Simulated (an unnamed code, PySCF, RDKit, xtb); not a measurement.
# Which structure has the formula C3H8AlK?, part 2 of 2

Given the formula C3H8AlK and nothing else, which arrangement of the atoms is the most stable in the gas at 298.15 K, and what are its properties?

xtb, the unnamed code and PySCF; isolated molecules. The steps go on from the part before.

### Step 11. c106 at CCSD(T)/def2-SVP

The input, input.yaml:

```yaml
basis:
  gaussian:
    orbitals: def2-SVP
crystal:
  periodic: [false, false, false]
  atoms:
    - symbol: C
      position_ang: [0.721943, -0.615605, -0.434698]
    - symbol: C
      position_ang: [1.761358, -1.672692, -0.706654]
    - symbol: C
      position_ang: [0.145680, 0.211561, -1.333741]
    - symbol: Al
      position_ang: [-1.187611, 1.686048, -0.940087]
    - symbol: K
      position_ang: [-2.552451, -0.959047, -0.394711]
    - symbol: H
      position_ang: [-1.681578, 1.306090, 0.598669]
    - symbol: H
      position_ang: [-0.723603, 3.192533, -1.198654]
    - symbol: H
      position_ang: [1.971763, -1.762543, -1.783975]
    - symbol: H
      position_ang: [2.710511, -1.435285, -0.193218]
    - symbol: H
      position_ang: [-2.525748, 1.216904, -1.812159]
    - symbol: H
      position_ang: [1.452210, -2.665530, -0.330891]
    - symbol: H
      position_ang: [0.491887, 0.052402, -2.372460]
    - symbol: H
      position_ang: [0.462377, -0.498266, 0.633556]
correlation:
  method: ccsd_t
  frozen_orbitals: {H: 0, Al: 5, C: 1, K: 5}
```

Run with:

```console
$ dft run input.yaml --threads 2 --pin off --max-ram 4350MiB --events-out events.jsonl --progress --plain --runs-dir runs
```

Output, shortened:

```text
Warning: RAYON_NUM_THREADS=2 ignored (pool sized by the plan → 2); use --threads N
Functional definition: HF
  name "HF"
[...]
1241 factors; integrals over basis functions are off by at most 1.6e-3 eV
[...]
mean field -26098.32387010 eV, -959.0957121470 hartree, gradient 9.4e-6 eV, S^2 0.000000; 0 other end points of the search recorded, 0 dependent functions left out
13 core orbitals not correlated: weight in the atoms' cores, before any rotation towards them, 1.000 or more for the frozen orbitals, at most 0.000 for the correlated occupied ones
reference -26098.32387010 eV, -959.0957121470 hartree; 16, 16 occupied and 95, 95 virtual orbitals, 1241 factors
second order -15.04149762 eV of doubles, -0.00000000 eV of singles
cycle   1  -16.16064103 eV  change    -1.1e0 eV  update   9.1e-2
[...]
cycle   9  -16.74720286 eV  change    1.8e-6 eV  update   1.7e-5
perturbative correction -0.51298057 eV, -0.0188516884 hartree
Total energy: -26115.58405354 eV, -959.7300121890 hartree
```

Wall time 29 s (2 threads of Arm Neoverse N1, shared host); peak memory 0.69 GiB.

### Step 12. Free energies and the winner

Energies in kcal/mol from c904a; G adds the thermal terms to the CCSD(T)/def2-SVP + MP2/def2-TZVPP - MP2/def2-SVP energy.

```
label                                    SMILES     spin  B3LYP-D3(BJ)/def2-SVP  HF/def2-SVP  MP2/def2-SVP  CCSD(T)/def2-SVP + MP2/def2-TZVPP - MP2/def2-SVP     G  share at equilibrium     T1
c904a        [H]1[CH2][AlH]2[H][K]1[CH2][CH]2 ‡  singlet                    0.0          0.0           0.0                                               0.0   0.0                99.9 %  0.010
 c106         [CH3][CH][CH]1[AlH]2[H][K]1[H]2 ‡  singlet                    1.7          0.3           1.0                                               3.6   4.1                 0.1 %  0.009
c316b  [H]1[CH2][CH]2[AlH]3[H][K]14[H][CH]234 ‡  singlet                   17.1         23.7          15.0                                              18.2  21.2               < 0.1 %  0.010
```

‡ marks the bonded skeleton alone, with all bonds drawn single: no Lewis structure was assigned that passes a check against the bond lengths.

Lowest found: c904a, `[H]1[CH2][AlH]2[H][K]1[CH2][CH]2` ‡, a singlet of point group C1. Bond lengths: C2–C3 1.350 Å, C1–Al4 2.040 Å, C2–Al4 2.037 Å, C1–H6 1.106 Å, C1–H7 1.113 Å, C1–H8 1.105 Å, C2–H9 1.105 Å, C3–H10 1.100 Å, C3–H11 1.103 Å, K5–H12 2.514 Å, Al4–H13 1.601 Å. Some angles: C3–C2–Al4 127.3°, C1–Al4–C2 105.8°, C2–C3–H10 124.1°, C2–C3–H11 121.3°, C3–C2–H9 113.7°, Al4–C2–H9 119.0°, C1–Al4–H13 113.6°, C2–Al4–H13 115.5°.

```xyz
13

C     2.3787   -2.0299   -0.0134
C    -0.0154    0.0658   -0.6849
C    -0.8671    0.8975   -0.0487
Al    0.3576   -1.8894   -0.2497
K     1.1567   -0.1150    2.1382
H     2.6692   -2.9302    0.5597
H     2.9276   -1.1764    0.4431
H     2.8436   -2.1412   -1.0096
H     0.5068    0.5332   -1.5395
H    -1.0509    1.9395   -0.3499
H    -1.4901    0.5462    0.7915
H    -0.2686   -2.0055    1.2934
H    -0.2406   -2.9518   -1.2870
```

‡ marks the bonded skeleton alone, with all bonds drawn single: no Lewis structure was assigned that passes a check against the bond lengths.

### Step 13. Density, orbitals and dipole (PBE0/def2-SVPD)

The input, input.yaml:

```yaml
crystal:
  periodic: [false, false, false]
  atoms:
    - {symbol: C, position_ang: [2.378661, -2.029894, -0.013372]}
    - {symbol: C, position_ang: [-0.015365, 0.065771, -0.684890]}
    - {symbol: C, position_ang: [-0.867098, 0.897519, -0.048729]}
    - {symbol: Al, position_ang: [0.357551, -1.889357, -0.249662]}
    - {symbol: K, position_ang: [1.156678, -0.114960, 2.138176]}
    - {symbol: H, position_ang: [2.669181, -2.930151, 0.559690]}
    - {symbol: H, position_ang: [2.927593, -1.176444, 0.443103]}
    - {symbol: H, position_ang: [2.843650, -2.141182, -1.009648]}
    - {symbol: H, position_ang: [0.506825, 0.533177, -1.539533]}
    - {symbol: H, position_ang: [-1.050920, 1.939480, -0.349891]}
    - {symbol: H, position_ang: [-1.490082, 0.546232, 0.791540]}
    - {symbol: H, position_ang: [-0.268646, -2.005522, 1.293421]}
    - {symbol: H, position_ang: [-0.240619, -2.951817, -1.287009]}
basis:
  gaussian: {orbitals: def2-SVPD}
total_charge: 0
hamiltonian: {xc: {name: PBE0}}
output: {forces: true, orbitals: {seedname: orbitals}}
```

Run with:

```console
$ dft run input.yaml --threads 2 --pin off --max-ram 4350MiB --events-out events.jsonl --progress --plain --runs-dir runs
```

Output, shortened:

```text
Warning: RAYON_NUM_THREADS=2 ignored (pool sized by the plan → 2); use --threads N
Functional definition: PBE0
  name "PBE0"
[...]
1710 factors; integrals over basis functions are off by at most 1.1e-3 eV
[...]
mean field -26145.18256435 eV, -960.8177373988 hartree, gradient 2.3e-5 eV, S^2 0.000000; 0 other end points of the search recorded, 0 dependent functions left out
[...]
Atom 8 at     0.506825     0.533177    -1.539533 Å, force    -0.042279    -0.018709     0.043299 eV/Å
Atom 9 at    -1.050920     1.939480    -0.349891 Å, force     0.024502    -0.071700    -0.004635 eV/Å
Atom 10 at    -1.490082     0.546232     0.791540 Å, force     0.045630     0.005459    -0.055486 eV/Å
Atom 11 at    -0.268646    -2.005522     1.293421 Å, force    -0.023655    -0.007465     0.027197 eV/Å
Atom 12 at    -0.240619    -2.951817    -1.287009 Å, force    -0.026801    -0.042230    -0.042151 eV/Å
Dipole moment:     0.642178     1.122616     1.494329 e Å
```

Run time: 13 s. Hardware: 2 threads of Arm Neoverse N1, shared host; peak memory 0.53 GiB.

### Step 14. Frequencies after a tight-binding relaxation (GFN2-xTB)

The input, start.xyz:

```xyz
13
c904a
C      2.378661    -2.029894    -0.013372
C     -0.015365     0.065771    -0.684890
C     -0.867098     0.897519    -0.048729
Al     0.357551    -1.889357    -0.249662
K      1.156678    -0.114960     2.138176
H      2.669181    -2.930151     0.559690
H      2.927593    -1.176444     0.443103
H      2.843650    -2.141182    -1.009648
H      0.506825     0.533177    -1.539533
H     -1.050920     1.939480    -0.349891
H     -1.490082     0.546232     0.791540
H     -0.268646    -2.005522     1.293421
H     -0.240619    -2.951817    -1.287009
```

Run with:

```console
$ xtb start.xyz --gfn 2 --ohess tight
```

Output, shortened:

```text
[...]
         ::                     SUMMARY                     ::
         :::::::::::::::::::::::::::::::::::::::::::::::::::::
         :: total energy             -11.739314782683 Eh    ::
         :: gradient norm              0.000125437148 Eh/a0 ::
         :: HOMO-LUMO gap              1.563146091737 eV    ::
         ::.................................................::
         :: SCC energy               -11.912024180182 Eh    ::
         :: -> isotropic ES            0.082336804458 Eh    ::
         :: -> anisotropic ES          0.012490003991 Eh    ::
         :: -> anisotropic XC          0.007083439102 Eh    ::
         :: -> dispersion             -0.008702206722 Eh    ::
         :: repulsion energy           0.172709397500 Eh    ::
         :: add. restraining           0.000000000000 Eh    ::
         :: total charge              -0.000000000000 e     ::
         :::::::::::::::::::::::::::::::::::::::::::::::::::::
[...]
          | TOTAL ENERGY              -11.739314782683 Eh   |
          | TOTAL ENTHALPY            -11.644259593286 Eh   |
          | TOTAL FREE ENERGY         -11.691215245072 Eh   |
          | GRADIENT NORM               0.000125456457 Eh/α |
[...]
```

### Step 15. Electronic excitations (TD-CAM-B3LYP/def2-SVPD)

An in-house driver calls PySCF's response routines at TD-CAM-B3LYP/def2-SVPD; it has no typed input.

Output:

```text
coarse grid: 12256 points
cycle   1  E = -961.0947779940  dE = -3.040e-02  |g| = 4.268e-01  |ddm| = 4.123e+00
cycle   2  E = -961.1090023839  dE = -1.422e-02  |g| = 4.023e-01  |ddm| = 1.263e+00
cycle   3  E = -961.1536856773  dE = -4.468e-02  |g| = 5.098e-02  |ddm| = 5.613e-01
cycle   4  E = -961.1542347048  dE = -5.490e-04  |g| = 3.057e-02  |ddm| = 1.010e-01
cycle   5  E = -961.1544718725  dE = -2.372e-04  |g| = 3.905e-03  |ddm| = 4.303e-02
cycle   6  E = -961.1544775436  dE = -5.671e-06  |g| = 1.330e-03  |ddm| = 9.855e-03
final grid: 101168 points
cycle   7  E = -961.2047374881  dE = -1.735e-05  |g| = 2.766e-03  |ddm| = 5.051e-02
cycle   8  E = -961.2047376675  dE = -1.794e-07  |g| = 2.721e-03  |ddm| = 8.007e-03
cycle   9  E = -961.2047395687  dE = -1.901e-06  |g| = 2.468e-04  |ddm| = 3.040e-03
cycle  10  E = -961.2047395813  dE = -1.260e-08  |g| = 1.547e-04  |ddm| = 6.563e-04
cycle  11  E = -961.2047395877  dE = -6.366e-09  |g| = 2.380e-05  |ddm| = 2.388e-04
cycle  12  E = -961.2047395879  dE = -2.181e-10  |g| = 8.527e-06  |ddm| = 6.276e-05
converged SCF energy = -961.2047395879

Static polarisability (au): isotropic 85.478, principal 76.625 81.003 98.806

Singlet excitations
state   eV       nm        f      main configurations
  1   5.0000    248.0   0.01648   H->L 0.68, H-1->L 0.21
  2   5.1432    241.1   0.02569   H-2->L 0.77
  3   5.2774    234.9   0.00598   H-1->L 0.33, H-1->L+5 0.17, H->L 0.16
  4   5.4252    228.5   0.00192   H-1->L 0.35, H-1->L+5 0.20, H-2->L+5 0.15
  5   5.8789    210.9   0.08517   H-3->L 0.37, H->L+1 0.36
  6   6.1091    203.0   0.06713   H-3->L 0.28, H->L+1 0.17, H-1->L+1 0.12
  7   6.2208    199.3   0.01514   H-2->L+1 0.33, H->L+1 0.12, H-1->L+1 0.10
  8   6.2866    197.2   0.04409   H->L+2 0.49, H-1->L+2 0.17, H-3->L 0.14

Triplet excitations (Tamm-Dancoff, eV): 4.2013 4.6114 4.9381
```

The roots found:

```csv
excited state,energy (eV),strength
1,5.000,0.0165
2,5.143,0.0257
3,5.277,0.0060
4,5.425,0.0019
5,5.879,0.0852
6,6.109,0.0671
7,6.221,0.0151
8,6.287,0.0441
```

### Step 16. NMR shieldings (GIAO PBE0/pcSseg-1)

An in-house driver calls PySCF's response routines at GIAO PBE0/pcSseg-1; it has no typed input.

Output:

```text
coarse grid: 12256 points
cycle   1  E = -960.8657576733  dE = -6.080e-02  |g| = 5.112e-01  |ddm| = 3.045e+00
cycle   2  E = -960.8305782687  dE =  3.518e-02  |g| = 6.307e-01  |ddm| = 1.285e+00
cycle   3  E = -960.9436369621  dE = -1.131e-01  |g| = 8.587e-02  |ddm| = 7.391e-01
cycle   4  E = -960.9452403289  dE = -1.603e-03  |g| = 3.949e-02  |ddm| = 9.384e-02
cycle   5  E = -960.9456387811  dE = -3.985e-04  |g| = 6.345e-03  |ddm| = 3.600e-02
cycle   6  E = -960.9456509633  dE = -1.218e-05  |g| = 1.903e-03  |ddm| = 9.175e-03
cycle   7  E = -960.9456518327  dE = -8.694e-07  |g| = 4.710e-04  |ddm| = 2.083e-03
final grid: 101168 points
cycle   8  E = -960.9606421372  dE = -1.511e-05  |g| = 6.229e-03  |ddm| = 1.739e-02
cycle   9  E = -960.9606387002  dE =  3.437e-06  |g| = 7.061e-03  |ddm| = 1.215e-02
cycle  10  E = -960.9606520695  dE = -1.337e-05  |g| = 3.736e-04  |ddm| = 6.563e-03
cycle  11  E = -960.9606520906  dE = -2.116e-08  |g| = 1.055e-04  |ddm| = 3.893e-04
cycle  12  E = -960.9606520932  dE = -2.559e-09  |g| = 3.875e-05  |ddm| = 1.162e-04
cycle  13  E = -960.9606520935  dE = -3.558e-10  |g| = 1.297e-05  |ddm| = 4.457e-05
converged SCF energy = -960.9606520935

GIAO shielding tensors (ppm)
atom      isotropic    diamagn.    paramagn.     s11        s22        s33       span
  0 C      190.507     250.016     -59.509    182.264    188.169    201.088     18.824
  1 C       -3.755     255.142    -258.897   -166.528    -26.679    181.940    348.468
  2 C       49.333     254.630    -205.297    -76.834     72.610    152.224    229.058
  3 Al     433.445     796.762    -363.317    426.068    429.907    444.361     18.293
  4 K     1238.757    1329.597     -90.840   1218.161   1233.098   1265.012     46.851
  5 H       31.658      28.565       3.093     27.902     28.536     38.534     10.631
  6 H       33.663      31.572       2.090     30.363     32.875     37.751      7.388
  7 H       31.210      29.053       2.156     27.114     27.870     38.646     11.531
  8 H       23.413      31.677      -8.264     16.874     26.092     27.271     10.397
  9 H       24.959      30.224      -5.265     21.476     24.283     29.116      7.640
 10 H       25.184      31.482      -6.298     21.603     25.266     28.682      7.079
 11 H       27.627      30.582      -2.955     25.153     27.927     29.801      4.647
 12 H       27.265      28.388      -1.123     24.496     25.144     32.156      7.660
```

Isotropic shieldings (absolute, not shifts):

| atoms | shielding (ppm) |
| --- | --- |
| C1 | 190.5 |
| C2 | -3.8 |
| C3 | 49.3 |
| Al4 | 433.4 |
| K5 | 1238.8 |
| H6 | 31.66 |
| H7 | 33.66 |
| H8 | 31.21 |
| H9 | 23.41 |
| H10 | 24.96 |
| H11 | 25.18 |
| H12 | 27.63 |
| H13 | 27.27 |

### Step 17. The cation at the same geometry (PBE0/def2-SVPD)

The input, input.yaml:

```yaml
crystal:
  periodic: [false, false, false]
  atoms:
    - symbol: C
      position_ang: [2.378661, -2.029894, -0.013372]
    - symbol: C
      position_ang: [-0.015365, 0.065771, -0.684890]
    - symbol: C
      position_ang: [-0.867098, 0.897519, -0.048729]
    - symbol: Al
      position_ang: [0.357551, -1.889357, -0.249662]
    - symbol: K
      position_ang: [1.156678, -0.114960, 2.138176]
    - symbol: H
      position_ang: [2.669181, -2.930151, 0.559690]
    - symbol: H
      position_ang: [2.927593, -1.176444, 0.443103]
    - symbol: H
      position_ang: [2.843650, -2.141182, -1.009648]
    - symbol: H
      position_ang: [0.506825, 0.533177, -1.539533]
    - symbol: H
      position_ang: [-1.050920, 1.939480, -0.349891]
    - symbol: H
      position_ang: [-1.490082, 0.546232, 0.791540]
    - symbol: H
      position_ang: [-0.268646, -2.005522, 1.293421]
    - symbol: H
      position_ang: [-0.240619, -2.951817, -1.287009]
basis:
  gaussian:
    orbitals: def2-SVPD
total_charge: 1
magnetization:
  spin_polarized: true
  initial_magnetization: 1
hamiltonian:
  xc: {name: PBE0}
```

Run with:

```console
$ dft run input.yaml --threads 2 --pin off --max-ram 4350MiB --events-out events.jsonl --progress --plain --runs-dir runs
```

Output, shortened:

```text
Warning: RAYON_NUM_THREADS=2 ignored (pool sized by the plan → 2); use --threads N
[... 2 set-up lines as earlier in the session ...]
[...]
1593 factors; their error is unknown
[...]
mean field -26136.78994465 eV, -960.5093143133 hartree, gradient 8.5e-6 eV, S^2 0.761800; 5 other end points of the search recorded, 0 dependent functions left out
reference -26136.78999889 eV, -960.5093163065 hartree; 29, 28 occupied and 146, 147 virtual orbitals, 1593 factors
Total energy: -26136.78999889 eV, -960.5093163065 hartree
```

It took 79 s on 2 threads of Arm Neoverse N1, shared host; peak memory 0.93 GiB.

Difference from the parent: 8.39 eV.

### Step 18. The anion at the same geometry (PBE0/def2-SVPD)

The input, input.yaml:

```yaml
crystal:
  periodic: [false, false, false]
  atoms:
    - {symbol: C, position_ang: [2.378661, -2.029894, -0.013372]}
    - {symbol: C, position_ang: [-0.015365, 0.065771, -0.684890]}
    - {symbol: C, position_ang: [-0.867098, 0.897519, -0.048729]}
    - {symbol: Al, position_ang: [0.357551, -1.889357, -0.249662]}
    - {symbol: K, position_ang: [1.156678, -0.114960, 2.138176]}
    - {symbol: H, position_ang: [2.669181, -2.930151, 0.559690]}
    - {symbol: H, position_ang: [2.927593, -1.176444, 0.443103]}
    - {symbol: H, position_ang: [2.843650, -2.141182, -1.009648]}
    - {symbol: H, position_ang: [0.506825, 0.533177, -1.539533]}
    - {symbol: H, position_ang: [-1.050920, 1.939480, -0.349891]}
    - {symbol: H, position_ang: [-1.490082, 0.546232, 0.791540]}
    - {symbol: H, position_ang: [-0.268646, -2.005522, 1.293421]}
    - {symbol: H, position_ang: [-0.240619, -2.951817, -1.287009]}
basis:
  gaussian:
    orbitals: def2-SVPD
total_charge: -1
magnetization:
  spin_polarized: true
  initial_magnetization: 1
hamiltonian:
  xc: {name: PBE0}
scf:
  lower_state_search: "off"
```

Run with:

```console
$ dft run input.yaml --threads 2 --pin off --max-ram 4350MiB --events-out events.jsonl --progress --plain --runs-dir runs
```

Output, shortened:

```text
Warning: RAYON_NUM_THREADS=2 ignored (pool sized by the plan → 2); use --threads N
[... 2 set-up lines as earlier in the session ...]
[...]
1593 factors; their error is unknown
[...]
mean field -26145.73549601 eV, -960.8380572622 hartree, gradient 4.2e-6 eV, S^2 0.750027; 0 other end points of the search recorded, 0 dependent functions left out
reference -26145.73557800 eV, -960.8380602755 hartree; 30, 29 occupied and 145, 146 virtual orbitals, 1593 factors
Total energy: -26145.73557800 eV, -960.8380602755 hartree
Checks for a lower state left out: stability, starts, cluster_reference, orbital_swaps, neighbouring_geometries, increment
```

Run time: 15 s. Hardware: 2 threads of Arm Neoverse N1, shared host; peak memory 0.57 GiB.

Parent less the species with the added electron: 0.55 eV.

### Step 19. The triplet at the same geometry (PBE0/def2-SVPD)

The input, input.yaml:

```yaml
crystal:
  periodic: [false, false, false]
  atoms:
    - symbol: C
      position_ang: [2.378661, -2.029894, -0.013372]
    - symbol: C
      position_ang: [-0.015365, 0.065771, -0.684890]
    - symbol: C
      position_ang: [-0.867098, 0.897519, -0.048729]
    - symbol: Al
      position_ang: [0.357551, -1.889357, -0.249662]
    - symbol: K
      position_ang: [1.156678, -0.114960, 2.138176]
    - symbol: H
      position_ang: [2.669181, -2.930151, 0.559690]
    - symbol: H
      position_ang: [2.927593, -1.176444, 0.443103]
    - symbol: H
      position_ang: [2.843650, -2.141182, -1.009648]
    - symbol: H
      position_ang: [0.506825, 0.533177, -1.539533]
    - symbol: H
      position_ang: [-1.050920, 1.939480, -0.349891]
    - symbol: H
      position_ang: [-1.490082, 0.546232, 0.791540]
    - symbol: H
      position_ang: [-0.268646, -2.005522, 1.293421]
    - symbol: H
      position_ang: [-0.240619, -2.951817, -1.287009]
basis:
  gaussian:
    orbitals: def2-SVPD
magnetization:
  spin_polarized: true
  initial_magnetization: 2
hamiltonian:
  xc: {name: PBE0}
```

Run with:

```console
$ dft run input.yaml --threads 2 --pin off --max-ram 4350MiB --events-out events.jsonl --progress --plain --runs-dir runs
```

Output, shortened:

```text
Warning: RAYON_NUM_THREADS=2 ignored (pool sized by the plan → 2); use --threads N
[... 2 set-up lines as earlier in the session ...]
[...]
1593 factors; their error is unknown
[...]
mean field -26141.09330934 eV, -960.6674600490 hartree, gradient 1.0e-5 eV, S^2 2.008072; 5 other end points of the search recorded, 0 dependent functions left out
reference -26141.09338239 eV, -960.6674627334 hartree; 30, 28 occupied and 145, 147 virtual orbitals, 1593 factors
Total energy: -26141.09338239 eV, -960.6674627334 hartree
```

It took 43 s on 2 threads of Arm Neoverse N1, shared host; peak memory 0.7 GiB.

It lies 4.09 eV above the singlet.

### Step 20. Outcome

The summary covers parts 1 to 2.

| quantity | value |
| --- | --- |
| lowest structure found | [H]1[CH2][AlH]2[H][K]1[CH2][CH]2 ‡, singlet, C1 |
| next finalist | [CH3][CH][CH]1[AlH]2[H][K]1[H]2 ‡, singlet, 4.1 kcal/mol higher in G |
| share at equilibrium, among the finalists | 99.9 % |
| funnel | 69 starts, 57 minima at GFN2-xTB, 17 screening runs, 6 relaxed, 3 ranked |
| harmonic wavenumbers, lowest and highest (B3LYP-D3(BJ)/def2-SVP) | 33 and 3123 cm⁻¹ |
| rotational constants, same geometry | 0.08491, 0.0759, 0.04625 cm⁻¹ |
| dipole moment (PBE0/def2-SVPD) | 9.49 D |
| HOMO energy (PBE0/def2-SVPD) | -6.57 eV |
| LUMO energy (PBE0/def2-SVPD) | -1.22 eV |
| HOMO–LUMO gap (PBE0/def2-SVPD) | 5.35 eV |
| lowest excitation (TD-CAM-B3LYP/def2-SVPD) | 5.00 eV (f = 0.016) |
| strongest of the states computed, same level | 5.88 eV (f = 0.085) |
| lowest triplet excitation, same level, Tamm-Dancoff | 4.20 eV |
| vertical ionisation energy | 8.39 eV |
| vertical electron affinity | 0.55 eV |
| vertical triplet less singlet | +4.09 eV |

What this shows: The search ends on `[H]1[CH2][AlH]2[H][K]1[CH2][CH]2` ‡. The margin of 4.1 kcal/mol over the next finalist is beyond the usual error of the last level; it says nothing of structures that weren't ranked. B3LYP-D3(BJ)/def2-SVP, HF/def2-SVP and MP2/def2-SVP already put its bonding pattern lowest among the structures in one piece. 2 minima inside the window were never screened. The search is not exhaustive (a finite list of starts, one conformer a finalist), so a lower isomer can't be ruled out. Patterns outside the rules of the enumeration were met only by chance. Bonds to the alkali or alkaline-earth atom are largely ionic, and its place along soft bends is ill-defined.

‡ marks the bonded skeleton alone, with all bonds drawn single: no Lewis structure was assigned that passes a check against the bond lengths.
